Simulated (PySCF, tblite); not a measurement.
# C₅H₁₃BFP: geometry, infrared bands and NMR shifts

Aim: predict the infrared bands and NMR shifts of C₅H₁₃BFP (`[BH3-][P@@H+]1C[C@@H](F)C[C@@H]1C`).

The runs use tblite 0.8.0 and PySCF 2.14.0, with density-fitted response routines of our own; the level of theory stands in each step. All values are computed, except where a source is named. Atoms count from 0, in the outputs and in this text.

## 1. The molecule as given

21 atoms, charge 0, multiplicity 1; geometry from: force field or distance geometry start.

Bonds of the start (Å): B0–P1 1.90, P1–C2 1.82, C2–C3 1.53, C3–F4 1.40, C3–C5 1.53, C5–C6 1.54, C6–C7 1.52, C6–P1 1.81, B0–H8 1.19, B0–H9 1.19, B0–H10 1.18, P1–H11 1.41, C2–H12 1.10, C2–H13 1.10, C3–H14 1.11, C5–H15 1.11, C5–H16 1.11, C6–H17 1.11, C7–H18 1.11, C7–H19 1.11, C7–H20 1.12.

## 2. Relaxing the molecule with GFN2-xTB

What the job is given:

```
{"job": {"kind": "relax", "xc": "GFN2-xTB", "basis": "xTB"}, "charge": 0, "multiplicity": 1}
B      1.757000     0.876300    -1.355100
P      0.881600     0.643400     0.310700
C      1.178000    -1.040000     0.936700
C     -0.211100    -1.581700     1.286300
F     -0.506600    -1.279500     2.619800
C     -1.257000    -0.943200     0.368400
C     -0.920900     0.550800     0.246700
C     -1.493100     1.181600    -1.013900
H      1.461500     1.939700    -1.801600
H      1.400300     0.020000    -2.100900
H      2.925200     0.820900    -1.204300
H      1.292000     1.603500     1.258500
H      1.614300    -1.651100     0.136300
H      1.851100    -1.023700     1.809900
H     -0.229400    -2.685800     1.182400
H     -2.280700    -1.085300     0.785800
H     -1.191800    -1.429800    -0.623100
H     -1.328500     1.075100     1.137900
H     -1.205300     2.249100    -1.072800
H     -1.134000     0.650500    -1.920300
H     -2.611400     1.126300    -0.988000
```

Command:

```bash
$ OMP_NUM_THREADS=1 python probes_run.py task.json out
```

One launch serves the whole session: the jobs run in the order shown.

The log of the run:

```text
step      E/eV     max force
  0    -702.73000    2.505
  1    -702.87630    1.025
  2    -702.94445    0.751
  3    -702.98099    0.501
  4    -703.00878    0.393
  5    -703.01983    0.284
  6    -703.02655    0.236
  7    -703.03366    0.247
  8    -703.04171    0.224
  9    -703.04790    0.151
 10    -703.05196    0.129
 11    -703.05487    0.154
 12    -703.05713    0.130
 13    -703.05874    0.089
 14    -703.05988    0.074
 15    -703.06081    0.095
 16    -703.06167    0.093
 17    -703.06243    0.060
 18    -703.06315    0.063
 19    -703.06396    0.087
 20    -703.06496    0.115
 21    -703.06611    0.097
 22    -703.06724    0.075
 23    -703.06818    0.070
 24    -703.06899    0.079
 25    -703.06983    0.080
 26    -703.07081    0.104
 27    -703.07181    0.095
 28    -703.07263    0.064
 29    -703.07323    0.055
 30    -703.07375    0.057
 31    -703.07428    0.072
 32    -703.07480    0.052
 33    -703.07518    0.047
 34    -703.07547    0.043
 35    -703.07577    0.056
 36    -703.07610    0.059
 37    -703.07639    0.037
 38    -703.07658    0.026
 39    -703.07670    0.025
 40    -703.07679    0.024
 41    -703.07687    0.022
 42    -703.07692    0.017
 43    -703.07696    0.021
 44    -703.07699    0.018
 45    -703.07702    0.009
```

The steps of the relaxation: (not every step is listed)

| step | energy from step 0 (eV) | largest force (eV/Å) |
| --- | --- | --- |
| 0 | 0.0000 | 2.5047 |
| 1 | -0.1463 | 1.0245 |
| 2 | -0.2144 | 0.7514 |
| 3 | -0.2510 | 0.5014 |
| 4 | -0.2788 | 0.3927 |
| 5 | -0.2898 | 0.2840 |
| 6 | -0.2966 | 0.2363 |
| 7 | -0.3037 | 0.2470 |
| 8 | -0.3117 | 0.2240 |
| 11 | -0.3249 | 0.1544 |
| 14 | -0.3299 | 0.0744 |
| 17 | -0.3324 | 0.0599 |
| 20 | -0.3350 | 0.1153 |
| 23 | -0.3382 | 0.0703 |
| 26 | -0.3408 | 0.1038 |
| 29 | -0.3432 | 0.0549 |
| 32 | -0.3448 | 0.0524 |
| 35 | -0.3458 | 0.0562 |
| 38 | -0.3466 | 0.0259 |
| 40 | -0.3468 | 0.0240 |
| 41 | -0.3469 | 0.0218 |
| 42 | -0.3469 | 0.0172 |
| 43 | -0.3470 | 0.0214 |
| 44 | -0.3470 | 0.0177 |
| 45 | -0.3470 | 0.0091 |

Close pairs (by a distance rule), those that changed most:

| bond | before (Å) | after (Å) | change (Å) |
| --- | --- | --- | --- |
| P1–C6 | 1.806 | 1.869 | +0.063 |
| C7–H20 | 1.120 | 1.089 | -0.031 |
| P1–C2 | 1.820 | 1.851 | +0.031 |
| C5–H15 | 1.115 | 1.091 | -0.024 |
| C7–H19 | 1.110 | 1.088 | -0.022 |
| C7–H18 | 1.107 | 1.088 | -0.019 |
| C6–H17 | 1.111 | 1.095 | -0.016 |
| C3–F4 | 1.399 | 1.383 | -0.016 |

The next job starts from the end point, and lists it.

## 3. Vibrational analysis with GFN2-xTB

What the job is given:

```
{"job": {"kind": "ir", "xc": "GFN2-xTB", "basis": "xTB"}, "charge": 0, "multiplicity": 1}
B      1.850002     0.919477    -1.454255
P      0.936740     0.631494     0.197993
C      1.161683    -1.058782     0.918823
C     -0.225400    -1.549921     1.322496
F     -0.516426    -1.089358     2.593594
C     -1.228094    -0.959802     0.340601
C     -0.929750     0.539212     0.240706
C     -1.567367     1.194274    -0.975283
H      1.559291     2.008087    -1.831209
H      1.425767     0.038334    -2.144219
H      3.005789     0.792683    -1.194866
H      1.166232     1.420786     1.328006
H      1.577792    -1.706017     0.143625
H      1.843428    -1.054506     1.769952
H     -0.283993    -2.643457     1.384934
H     -2.250947    -1.139594     0.673792
H     -1.082885    -1.437759    -0.629860
H     -1.280624     1.033486     1.152814
H     -1.342634     2.258449    -0.993739
H     -1.178982     0.751795    -1.889914
H     -2.648541     1.068061    -0.954462
```

The log of the run:

```text
mode    cm-1     km/mol
  1      33.7      8.40
  2     118.1      7.42
  3     132.6      4.70
  4     151.1      0.78
  5     197.9      0.19
  6     204.1      0.15
  7     262.6      0.85
  8     339.1      4.63
  9     349.9      4.74
 10     386.5      1.45
 11     454.9      2.21
 12     545.8      2.27
 13     653.6     13.28
 14     661.0     17.34
 15     688.8     33.05
 16     729.6     10.69
 17     758.6     16.66
 18     793.4      4.32
 19     852.3     40.16
 20     866.2     17.69
 21     900.4     82.19
 22     920.3      3.52
 23     953.9     31.30
 24     985.5     60.26
 25    1015.6      6.16
 26    1050.0     10.51
 27    1083.9    141.37
 28    1090.9      4.96
 29    1114.4      3.39
 30    1134.2      5.20
 31    1171.8     20.91
 32    1199.6     20.70
 33    1204.2     39.26
 34    1206.4     34.90
 35    1244.2      4.75
 36    1255.3      6.65
 37    1269.2      1.60
 38    1301.8     25.14
 39    1316.8      1.14
 40    1410.8      4.05
 41    1417.0      6.02
 42    1458.6      2.76
 43    1485.1      4.51
 44    1491.0      6.10
 45    2253.3    276.16
 46    2385.3    142.13
 47    2442.0    159.43
 48    2470.1    151.11
 49    2916.4     45.93
 50    2925.1     17.59
 51    2968.2      4.77
 52    2986.6     23.41
 53    2989.8      4.60
 54    2997.8     20.76
 55    3022.6     39.61
 56    3034.4     20.17
 57    3040.3      9.26
```

The strongest bands and the atoms that carry them (share of the mass-weighted mode):

| cm⁻¹ | km/mol | atoms |
| --- | --- | --- |
| 900 | 82.2 | H11 29 % |
| 986 | 60.3 | H13 23 %, C3 21 %, H15 12 % |
| 1084 | 141.4 | H9 28 %, H8 26 %, H10 25 %, B0 16 % |
| 2253 | 276.2 | H11 97 % |
| 2385 | 142.1 | H9 92 % |
| 2442 | 159.4 | H10 92 % |
| 2470 | 151.1 | H8 93 % |
| 2916 | 45.9 | H14 92 % |

## 4. Shielding tensors: PBE0/pcSseg-1

The job, as its differences from that of step 3:

```diff
@@ -1,2 +1,2 @@
-{"job": {"kind": "ir", "xc": "GFN2-xTB", "basis": "xTB"}, "charge": 0, "multiplicity": 1}
+{"job": {"kind": "nmr", "xc": "PBE0", "basis": "pcSseg-1"}, "charge": 0, "multiplicity": 1}
 B      1.850002     0.919477    -1.454255
```

With the program's defaults for keys left out, this is: GIAO PBE0/pcSseg-1 NMR shielding, non-relativistic, gas phase.

The log of the run:

```text
coarse grid: 17288 points
cycle   1  E = -663.6945909005  dE =  8.647e-01  |g| = 6.309e-01  |ddm| = 3.923e+00
cycle   2  E = -663.6709410229  dE =  2.365e-02  |g| = 7.682e-01  |ddm| = 1.305e+00
cycle   3  E = -663.7896484772  dE = -1.187e-01  |g| = 9.404e-02  |ddm| = 6.757e-01
cycle   4  E = -663.7911939692  dE = -1.545e-03  |g| = 3.107e-02  |ddm| = 9.166e-02
cycle   5  E = -663.7914004368  dE = -2.065e-04  |g| = 6.415e-03  |ddm| = 3.376e-02
cycle   6  E = -663.7914109241  dE = -1.049e-05  |g| = 1.725e-03  |ddm| = 1.152e-02
cycle   7  E = -663.7914116575  dE = -7.333e-07  |g| = 3.693e-04  |ddm| = 2.006e-03
final grid: 160616 points
cycle   8  E = -663.8472313349  dE = -5.962e-05  |g| = 9.460e-03  |ddm| = 3.798e-02
cycle   9  E = -663.8472206770  dE =  1.066e-05  |g| = 1.208e-02  |ddm| = 1.766e-02
cycle  10  E = -663.8472534610  dE = -3.278e-05  |g| = 1.351e-03  |ddm| = 1.001e-02
cycle  11  E = -663.8472538224  dE = -3.614e-07  |g| = 2.398e-04  |ddm| = 1.398e-03
cycle  12  E = -663.8472538317  dE = -9.241e-09  |g| = 7.209e-05  |ddm| = 2.484e-04
cycle  13  E = -663.8472538330  dE = -1.347e-09  |g| = 1.909e-05  |ddm| = 1.154e-04
cycle  14  E = -663.8472538331  dE = -8.617e-11  |g| = 5.899e-06  |ddm| = 2.344e-05
converged SCF energy = -663.8472538331

GIAO shielding tensors (ppm)
atom      isotropic    diamagn.    paramagn.     s11        s22        s33       span
  0 B      152.978     189.255     -36.277    148.049    153.108    157.777      9.728
  1 P      346.987     967.611    -620.625    249.160    374.469    417.332    168.172
  2 C      151.106     256.782    -105.676    127.982    147.341    177.995     50.013
  3 C       89.205     246.542    -157.337     62.723     79.001    125.893     63.170
  4 F      371.960     476.188    -104.229    312.825    382.965    420.089    107.263
  5 C      140.316     251.570    -111.254    113.827    142.857    164.264     50.437
  6 C      156.070     255.512     -99.441    128.659    166.488    173.064     44.405
  7 C      171.027     245.556     -74.529    162.689    165.982    184.410     21.721
  8 H       31.003      28.816       2.186     27.035     29.447     36.526      9.490
  9 H       31.155      29.630       1.525     27.620     30.173     35.671      8.052
 10 H       30.870      28.531       2.339     26.933     29.219     36.457      9.524
 11 H       26.669      31.006      -4.338     23.204     23.566     33.236     10.032
 12 H       29.884      31.919      -2.035     24.964     28.724     35.963     11.000
 13 H       29.156      30.495      -1.340     24.713     26.799     35.956     11.243
 14 H       26.281      30.030      -3.748     22.655     25.490     30.699      8.044
 15 H       29.316      31.254      -1.938     24.622     27.401     35.923     11.301
 16 H       30.424      32.781      -2.357     27.043     28.777     35.451      8.408
 17 H       28.925      33.420      -4.495     24.896     27.178     34.700      9.804
 18 H       30.222      29.384       0.838     25.194     27.812     37.659     12.465
 19 H       30.354      30.006       0.348     25.613     29.950     35.498      9.885
 20 H       30.397      28.968       1.429     25.025     28.040     38.127     13.102
```

Wall time 39 s (1 thread of Arm Neoverse V2, shared host); peak memory 0.96 GiB.

The references, computed at this level on geometries of the same kind, shield at (ppm): ¹H TMS 31.72, ¹³C TMS 186.9, ¹⁹F CFCl3 170.9, ³¹P H3PO4 318.4, ¹¹B BF3·OEt2 100.1. Their shielding less the atom's gives the shift. The references are single molecules in the gas phase, so shifts against H2O, NH3, PH3, H3PO4 or CFCl3 are not on the usual liquid scales and can be off by tens of ppm. Atoms listed in one row are averaged.

| atoms | environment | σ (ppm) | δ (ppm) | δ scaled to CDCl3 |
| --- | --- | --- | --- | --- |
| C3 | sp3 CH bonded to F | 89.2 | 97.7 | 93.5 |
| C5 | sp3 CH2 in a ring | 140.3 | 46.6 | 43.6 |
| C2 | sp3 CH2 bonded to P | 151.1 | 35.8 | 33.0 |
| C6 | sp3 CH bonded to P | 156.1 | 30.9 | 28.2 |
| C7 | methyl carbon | 171.0 | 15.9 | 13.6 |
| H14 | hydrogen on an sp3 CH bonded to F | 26.28 | 5.44 | 5.23 |
| H11 | hydrogen on a phosphorus bonded to 2 C, B, in a 5-membered ring | 26.67 | 5.05 | – |
| H17 | hydrogen on an sp3 CH bonded to P | 28.93 | 2.79 | 2.74 |
| H13 | hydrogen on an sp3 CH2 bonded to P | 29.16 | 2.56 | 2.52 |
| H15 | hydrogen on an sp3 CH2 in a ring | 29.32 | 2.40 | 2.37 |
| H12 | hydrogen on an sp3 CH2 bonded to P | 29.88 | 1.83 | 1.83 |
| H18, H19, H20 | hydrogen on a methyl carbon | 30.32 | 1.39 | 1.42 |
| H16 | hydrogen on an sp3 CH2 in a ring | 30.42 | 1.29 | 1.32 |
| H8, H9, H10 | hydrogen on a boron bonded to P | 31.01 | 0.71 | – |
| B0 | boron bonded to P, 3 H | 153.0 | -52.9 | – |
| P1 | phosphorus bonded to 2 C, B, H, in a 5-membered ring | 347.0 | -28.6 | – |
| F4 | fluorine on an sp3 carbon | 372.0 | -201.0 | – |

The scaled column applies a straight-line fit of computed shieldings to shifts measured in CDCl3, and one for carbons that bear F (root-mean-square error 0.16 ppm for H, 1.9 ppm for C).

Charges from the same density, by scheme (e):

| atoms | Mulliken | IAO | Hirshfeld | ESP fit |
| --- | --- | --- | --- | --- |
| B0 | -0.22 | -0.68 | -0.16 | -0.32 |
| P1 | 0.37 | 0.86 | 0.35 | 0.44 |
| C2 | -0.41 | -0.48 | -0.11 | -0.39 |
| C3 | 0.16 | 0.19 | 0.07 | 0.28 |
| F4 | -0.34 | -0.34 | -0.11 | -0.27 |
| C5 | -0.15 | -0.28 | -0.08 | -0.36 |
| C6 | -0.57 | -0.28 | -0.05 | 0.25 |
| C7 | -0.18 | -0.42 | -0.12 | -0.54 |

Mayer bond orders: B0–P1 0.85, P1–C2 0.94, C2–C3 1.01, C3–F4 0.86, C3–C5 1.02, C5–C6 0.96, C6–C7 1.04, C6–P1 0.91.

Ring of atoms P1, C2, C3, C5, C6: NICS(0) -4.9, NICS(1) -3.8, NICS(1)zz -2.5 ppm (means of both faces).

Orbitals, density, ELF and potential are computed afterwards from the orbital file.

Frontier orbitals at PBE0/pcSseg-1, with the share of their density that lies nearest to each atom:

| orbital | energy (eV) | lies on |
| --- | --- | --- |
| HOMO | -8.28 | H8, H10 about 31 % each; B0 16 % |
| LUMO | 0.34 | H11 27 %; P1 21 %; H17 11 % |

ELF in a plane through or near 7 of the atoms.

Ten even steps from ' ' (0.00) to '@' (1.00):
```
                                                        
                                                        
                        ....                            
                    **@@@@@@**                          
                  ..%%@@@@@@%%                          
                ..::**%%@@@@==  ..++@@@@**              
                ::**==--====....**@@@@@@@@::            
                ::##%%******==****%%@@@@**              
                  ::--::--==##%%--::**--                
      ..==##**--        ::----==**%%@@++--..            
      ++@@@@@@@@++--==++==--..  --**::::%%++..          
      **@@@@@@@@::..##%%++++**++##%%##**%%##--          
      ::==####--**--==**++==**==----++::::::..          
          ..==%%@@%%++::....++##****--..                
          ::%%@@@@@@%%--    ::--====::..                
          ::%%@@@@@@%%--                                
            ::**%%##--                                  
                                                        
                                                        
                                                        
```
The map spans 11.3 Å across and 11.1 Å up, centred on the molecule. Atoms in the plane (x, y in Å): B0 (-2.1, -1.3), C2 (1.0, -1.5), C3 (2.0, -0.4), C5 (1.2, 0.9), H10 (-2.2, -2.5), H15 (1.9, 1.8), H20 (-0.6, 2.9).

On the surface of density 0.002 e/bohr³ the electrostatic potential runs from -1.35 to 1.22 V.

## 5. Results

| quantity | value |
| --- | --- |
| strongest single infrared mode (GFN2-xTB) | 2253 cm⁻¹, 276 km/mol |
| zero-point energy (GFN2-xTB) | 106.2 kcal/mol |
| ¹³C shifts against TMS (PBE0/pcSseg-1) | 97.7, 46.6, 35.8, 30.9, 15.9 ppm |
| ¹H shifts against TMS (PBE0/pcSseg-1, means over atoms taken as alike) | 5.44, 5.05, 2.79, 2.56, 2.40, 1.83, 1.39, 1.29, 0.71 ppm |
| ¹¹B shifts against BF3·OEt2 (PBE0/pcSseg-1) | -52.9 ppm |
| ³¹P shifts against H3PO4 (PBE0/pcSseg-1) | -28.6 ppm |
| ¹⁹F shifts against CFCl3 (PBE0/pcSseg-1) | -201.0 ppm |
| surface potential, least and greatest | -1.35 V and 1.22 V |

In words: Over 45 steps the energy fell by 0.347 eV; of the close pairs, P1–C6 changed most, 1.806 to 1.869 Å. All 57 modes are real, so the xTB geometry is a minimum. The strongest single mode, at 2253 cm⁻¹, moves mainly H11. Unscaled tight-binding wavenumbers are off by several per cent, some by more. Its intensities can rank the bands wrongly. The most deshielded carbon is C3 (sp3 CH bonded to F), at 97.7 ppm: deshielded by the electronegative neighbour. H14 (hydrogen on an sp3 CH bonded to F) lies farthest downfield among hydrogen, at 5.44 ppm; its carbon carries F, hence the downfield position. At PBE0/pcSseg-1: The largest span, 168 ppm, is at P1, where the paramagnetic term is -621 ppm.
